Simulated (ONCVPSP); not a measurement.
# Potentials for Ag that differ in a few settings, part 2 of 2

Aim: generate and test one potential in full, then change a few of its settings and see what happens to hardness, ghosts and transferability.

ONCVPSP 4.0.1; first potential PBE, scalar-relativistic. The steps go on from the part before.

## Step 6: Changed: p: nbas 8 → 7; core correction Teter function, fcfact 3.4, rcfact 1.4 …

In full, the change is: p: nbas 8 → 7; core correction Teter function, fcfact 3.4, rcfact 1.4 (was Teter function, fcfact 3, rcfact 1.4).

Contents of Ag.dat:

```
# ATOM AND REFERENCE CONFIGURATION
# atsym  z   nc   nv     iexc    psfile
  Ag 47.00    6    4        4      upf
#
#   n    l    f
    1    0    2.00
    2    0    2.00
    2    1    6.00
    3    0    2.00
    3    1    6.00
    3    2   10.00
    4    0    2.00
    4    1    6.00
    4    2   10.00
    5    0    1.00
#
# PSEUDOPOTENTIAL AND OPTIMIZATION
# lmax
    2
#
#   l,   rc,      ep,       ncon, nbas, qcut
    0    1.25    0.00    3    6    8.80
    1    1.40    0.00    4    7    9.40
    2    1.80    0.00    3    8    9.60
#
# LOCAL POTENTIAL
# lloc, lpopt,  rc(5),   dvloc0
    4    4    1.15    0.00
#
# VANDERBILT-KLEINMAN-BYLANDER PROJECTORs
# l, nproj, debl
    0    2    1.60
    1    1    2.50
    2    3    3.80
#
# MODEL CORE CHARGE
# icmod, fcfact, rcfact
    3    3.40    1.40
#
# LOG DERIVATIVE ANALYSIS
# epsh1, epsh2, depsh
   -5.00    5.00    0.04
#
# OUTPUT GRID
# rlmax, drl
    6.00    0.01
#
# TEST CONFIGURATIONS
# ncnf
    4
# nvcnf
#   n    l    f
    4
    4    0    2.00
    4    1    6.00
    4    2   10.00
    5    0    0.00
#
    4
    4    0    2.00
    4    1    6.00
    4    2    9.00
    5    0    0.00
#
    4
    4    0    2.00
    4    1    6.00
    4    2    8.00
    5    0    0.00
#
    4
    4    0    2.00
    4    1    5.00
    4    2   10.00
    5    0    1.00
#
```

Launch:

```console
$ oncvpsp.x < Ag.dat > Ag.out
```

Output in Ag.out (without the consistency checks and plot data):

```text
ONCVPSP  (Optimized Norm-Conservinng Vanderbilt PSeudopotential)
scalar-relativistic version 4.0.1

[... all-electron levels as in step 2 ...]

Begin loop to  construct optimized pseudo wave functions
and semi-local pseudopoentials for all angular momenta

Calculating optimized projector #   1

 for l=   0

    Fraction of norm inside rc  0.864782
    Optimizing pswf for qcut=   8.79 a_B^-1,  ecut=  38.62 Ha
    Residual kinetic energy error=  3.42D-05 Ha

    Energy error per electron        Cutoff
         Ha          eV             Ha
         0.01000     0.27211       25.03
         0.00100     0.02721       31.03
         0.00010     0.00272       35.80
         0.00001     0.00027       70.40

Calculating optimized projector #   2

 for l=   0

    Fraction of norm inside rc  0.030064
    Optimizing pswf for qcut=   8.79 a_B^-1,  ecut=  38.62 Ha
    Residual kinetic energy error=  8.84D-06 Ha

    Energy error per electron        Cutoff
         Ha          eV             Ha
         0.01000     0.27211       18.48
         0.00100     0.02721       27.14
         0.00010     0.00272       33.22
         0.00001     0.00027       38.79

Calculating optimized projector #   1

 for l=   1

    Fraction of norm inside rc  0.868592
    Optimizing pswf for qcut=   9.40 a_B^-1,  ecut=  44.14 Ha
    Residual kinetic energy error=  3.27D-06 Ha

    Energy error per electron        Cutoff
         Ha          eV             Ha
         0.01000     0.27211       14.09
         0.00100     0.02721       28.10
         0.00010     0.00272       36.05
         0.00001     0.00027       41.59

   Wellstate for l =  2  n =  7
     eigenvalue =   3.5265
     asymptotic potential =   4.0265
     half-point radius =  3.9026

   Wellstate for l =  2  n =  8
     eigenvalue =   7.3265
     asymptotic potential =   7.8265
     half-point radius =  3.3775

Calculating optimized projector #   1

 for l=   2

    Fraction of norm inside rc  0.775604
    Optimizing pswf for qcut=   9.60 a_B^-1,  ecut=  46.12 Ha
    Residual kinetic energy error=  1.07D-08 Ha

    Energy error per electron        Cutoff
         Ha          eV             Ha
         0.01000     0.27211       22.59
         0.00100     0.02721       28.56
         0.00010     0.00272       33.30
         0.00001     0.00027       37.46

Calculating optimized projector #   2

 for l=   2

    Fraction of norm inside rc  0.113965
    Optimizing pswf for qcut=   9.60 a_B^-1,  ecut=  46.12 Ha
    Residual kinetic energy error=  8.78D-08 Ha

    Energy error per electron        Cutoff
         Ha          eV             Ha
         0.01000     0.27211       23.13
         0.00100     0.02721       29.76
         0.00010     0.00272       35.12
         0.00001     0.00027       39.40

Calculating optimized projector #   3

 for l=   2

    Fraction of norm inside rc  0.097063
    Optimizing pswf for qcut=   9.60 a_B^-1,  ecut=  46.12 Ha
    Residual kinetic energy error=  1.72D-06 Ha

    Energy error per electron        Cutoff
         Ha          eV             Ha
         0.01000     0.27211       27.93
         0.00100     0.02721       33.93
         0.00010     0.00272       39.06
         0.00001     0.00027       43.06

Construct Vanderbilt / Kleinmman-Bylander projectors

B matrix Hermiticity error, ll=   0
   1   2    4.0024E-04

  Orthonormal projector coefficients  1.2469E+01  1.2854E+00

B matrix Hermiticity error, ll=   2
   1   2    3.1751E-04
   1   3   -4.5976E-04
   2   3    2.6142E-04

  Orthonormal projector coefficients -8.1309E-01 -5.1415E-01 -1.1815E-01

Model core correction analysis
  based on d2Exc/dn_idn_j

d2excae - all-electron derivatives

   -3.423459D-02   -3.054100D-02   -1.870821D-02   -1.538303D-03
   -3.054116D-02   -2.848360D-02   -1.930481D-02   -1.888321D-03
   -1.870844D-02   -1.930493D-02   -1.841674D-02   -7.484028D-03
   -1.538220D-03   -1.888033D-03   -7.482780D-03   -2.889582D-02

d2excps - pseudofunction derivatives with no core correction

   -3.900701D-02   -3.429885D-02   -1.991777D-02   -1.925267D-03
   -3.429919D-02   -3.126224D-02   -2.036458D-02   -2.208890D-03
   -1.991810D-02   -2.036472D-02   -1.923746D-02   -7.552115D-03
   -1.925210D-03   -2.208623D-03   -7.550867D-03   -2.892075D-02

rms 2nd derivative error    2.017148E-03

rmatch, rhocmatch    0.6078   26.5258

Teter function model core charge with specified parameters

d2excps - pseudofunction derivatives with core correction

   -3.197686D-02   -2.904850D-02   -1.830213D-02   -1.459989D-03
   -2.904861D-02   -2.734682D-02   -1.913017D-02   -1.860965D-03
   -1.830229D-02   -1.913024D-02   -1.883165D-02   -7.442763D-03
   -1.459899D-03   -1.860675D-03   -7.441515D-03   -2.889040D-02

rms 2nd derivative error    8.450276E-04

Pseudoatom total energy -146.973869

Diagnostic tests using Vanderbilt-Kleinman-Bylander pseudopotentials
  1 or more projectors used as specified by nproj input data

   l    rcore       rmatch      e in        delta e   norm test  slope test

   0   1.2535178   1.2915773  -3.4930888   0.0000340   1.0002169   1.0002346
   0   1.2535178   1.2915773  -0.1618800   0.0000080   1.0000899   1.0000755

   1   1.4044043   1.4470450  -2.1523078  -0.0000086   0.9999930   1.0000046

   2   1.8055409   1.8603611  -0.2735449  -0.0000075   1.0000919   1.0000916
   2   1.8055409   1.8603611   3.5264551   0.0000377   1.0002558   1.0002558
   2   1.8055409   1.8603611   7.3264551  -0.0000769   1.0005008   1.0005008

 Testing for bound ghosts
   n   l    E NL Schr. Eq   E Basis Diag.   E Cutoff

   1   0       -3.493055       -3.493071     81.28
   2   0       -0.161872        0.057681     81.28

   2   1       -2.152316       -2.152297     78.92

   3   2       -0.273552       -0.272566    136.08

 Testing for highly-localized positive-energy ghosts
       l    <radius>/rc     E Basis Diag.   E Cutoff

       0        0.962437       16.193818     81.28  WARNING - GHOST(+)

Test configuration 0

   n   l     f        eae           eps        diff
   1   0  2.0000 -930.87678786
   2   0  2.0000 -137.05765162
   2   1  6.0000 -122.93436299
   3   0  2.0000  -25.12614981
   3   1  6.0000  -20.48749408
   3   2 10.0000  -13.17380009
   4   0  2.0000   -3.49308877   -3.49305477    3.40D-05
   4   1  6.0000   -2.15230783   -2.15231645   -8.61D-06
   4   2 10.0000   -0.27354493   -0.27355238   -7.46D-06
   5   0  1.0000   -0.16188004   -0.16187205    7.99D-06

    Total energies and differences
      AE_ref= -5.31603482D+03  AE_tst= -5.31603482D+03  dif=  0.00D+00
      PS_ref= -1.46973869D+02  PS_tst= -1.46973869D+02  dif= -7.67D-13
      PSP excitation error=  7.67D-13

Test configuration 1

   n   l     f        eae           eps        diff
   1   0  2.0000 -931.17794105
   2   0  2.0000 -137.35471882
   2   1  6.0000 -123.23165041
   3   0  2.0000  -25.42459222
   3   1  6.0000  -20.78592568
   3   2 10.0000  -13.47187614
   4   0  2.0000   -3.79534359   -3.79575697   -4.13D-04
   4   1  6.0000   -2.45573665   -2.45596331   -2.27D-04
   4   2 10.0000   -0.57471253   -0.57476257   -5.00D-05

    Total energies and differences
      AE_ref= -5.31603482D+03  AE_tst= -5.31574974D+03  dif=  2.85D-01
      PS_ref= -1.46973869D+02  PS_tst= -1.46688751D+02  dif=  2.85D-01
      PSP excitation error= -3.91D-05

Test configuration 2

   n   l     f        eae           eps        diff
   1   0  2.0000 -931.71426486
   2   0  2.0000 -137.89520165
   2   1  6.0000 -123.77184656
   3   0  2.0000  -25.96282433
   3   1  6.0000  -21.32416253
   3   2 10.0000  -14.01061277
   4   0  2.0000   -4.32171691   -4.32157437    1.43D-04
   4   1  6.0000   -2.97584812   -2.97579838    4.97D-05
   4   2  9.0000   -1.06173819   -1.06162370    1.14D-04

    Total energies and differences
      AE_ref= -5.31603482D+03  AE_tst= -5.31493707D+03  dif=  1.10D+00
      PS_ref= -1.46973869D+02  PS_tst= -1.45876011D+02  dif=  1.10D+00
      PSP excitation error= -1.05D-04

Test configuration 3

   n   l     f        eae           eps        diff
   1   0  2.0000 -932.32996728
   2   0  2.0000 -138.51675968
   2   1  6.0000 -124.39310896
   3   0  2.0000  -26.57836582
   3   1  6.0000  -21.93971211
   3   2 10.0000  -14.62717815
   4   0  2.0000   -4.91358089   -4.91233388    1.25D-03
   4   1  6.0000   -3.55868593   -3.55794585    7.40D-04
   4   2  8.0000   -1.60745893   -1.60657165    8.87D-04

    Total energies and differences
      AE_ref= -5.31603482D+03  AE_tst= -5.31360700D+03  dif=  2.43D+00
      PS_ref= -1.46973869D+02  PS_tst= -1.44546226D+02  dif=  2.43D+00
      PSP excitation error=  1.76D-04

Test configuration 4

   n   l     f        eae           eps        diff
   1   0  2.0000 -931.49514988
   2   0  2.0000 -137.63329834
   2   1  6.0000 -123.51407825
   3   0  2.0000  -25.69451340
   3   1  6.0000  -21.05601272
   3   2 10.0000  -13.74073361
   4   0  2.0000   -4.01371106   -4.01882174   -5.11D-03
   4   1  5.0000   -2.66217701   -2.66592784   -3.75D-03
   4   2 10.0000   -0.73896550   -0.73869166    2.74D-04
   5   0  1.0000   -0.47329232   -0.47353131   -2.39D-04

    Total energies and differences
      AE_ref= -5.31603482D+03  AE_tst= -5.31363710D+03  dif=  2.40D+00
      PS_ref= -1.46973869D+02  PS_tst= -1.44572886D+02  dif=  2.40D+00
      PSP excitation error= -3.26D-03
```

Run time: 3.8 s. Hardware: 1 thread, shared host.

Excitation and ionisation energies from 4s2 4p6 4d10 5s1, with the error of the potential.

```csv
valence configuration,charge,ΔE all-electron (eV),error AE − PS (meV)
4s2 4p6 4d10 5s0,+1,7.757,-1.1
4s2 4p6 4d9 5s0,+2,29.871,-2.9
4s2 4p6 4d8 5s0,+3,66.064,+4.8
4s2 4p5 4d10 5s1,+1,65.245,-89
```

With this change the loose cutoff stays at 31 Ha, the largest test error stays at -89 meV and there is no bound ghost.

## Step 7: Results

This closing draws on all 2 parts.

Cutoffs, loose and tight: the cutoffs (Ha) at which the residual kinetic energy of the hardest occupied pseudo-wave falls to 1 and 0.1 mHa per electron; empty and scattering waves don't count. The number of plane waves in a given cell goes as the cutoff to the power 3/2; it is given for the loose cutoff, relative to the first potential. Test errors are all-electron less pseudo. The phase difference is the largest within 0.5 Ha of zero, over the channels with partial waves.

```tsv
change	outcome	cutoff, loose	cutoff, tight	plane waves, relative	bound ghosts	largest test error (meV)	phase difference near zero (rad)
first potential	generated	31 Ha	36 Ha	1.00	none	-89	0.010
p: nbas 8 → 7; core correction Teter function, fcfact 3.4, rcfact 1.4 (was Teter function, fcfact 3, rcfact 1.4)	generated	31 Ha	36 Ha	1.00	none	-89	0.010
```

What this shows: 

The first potential by itself. The worst unpolarised test, 4s2 4p5 4d10 5s1, is off by 89 meV on 65.2 eV; by total energies transferability rates as fair. That test lies far up in energy; among those under 40 eV, nearer to bonding, the largest error is 2.9 meV. It counts as of middling hardness, with 31 Ha needed at the looser tolerance. No bound ghost shows below the valence levels.
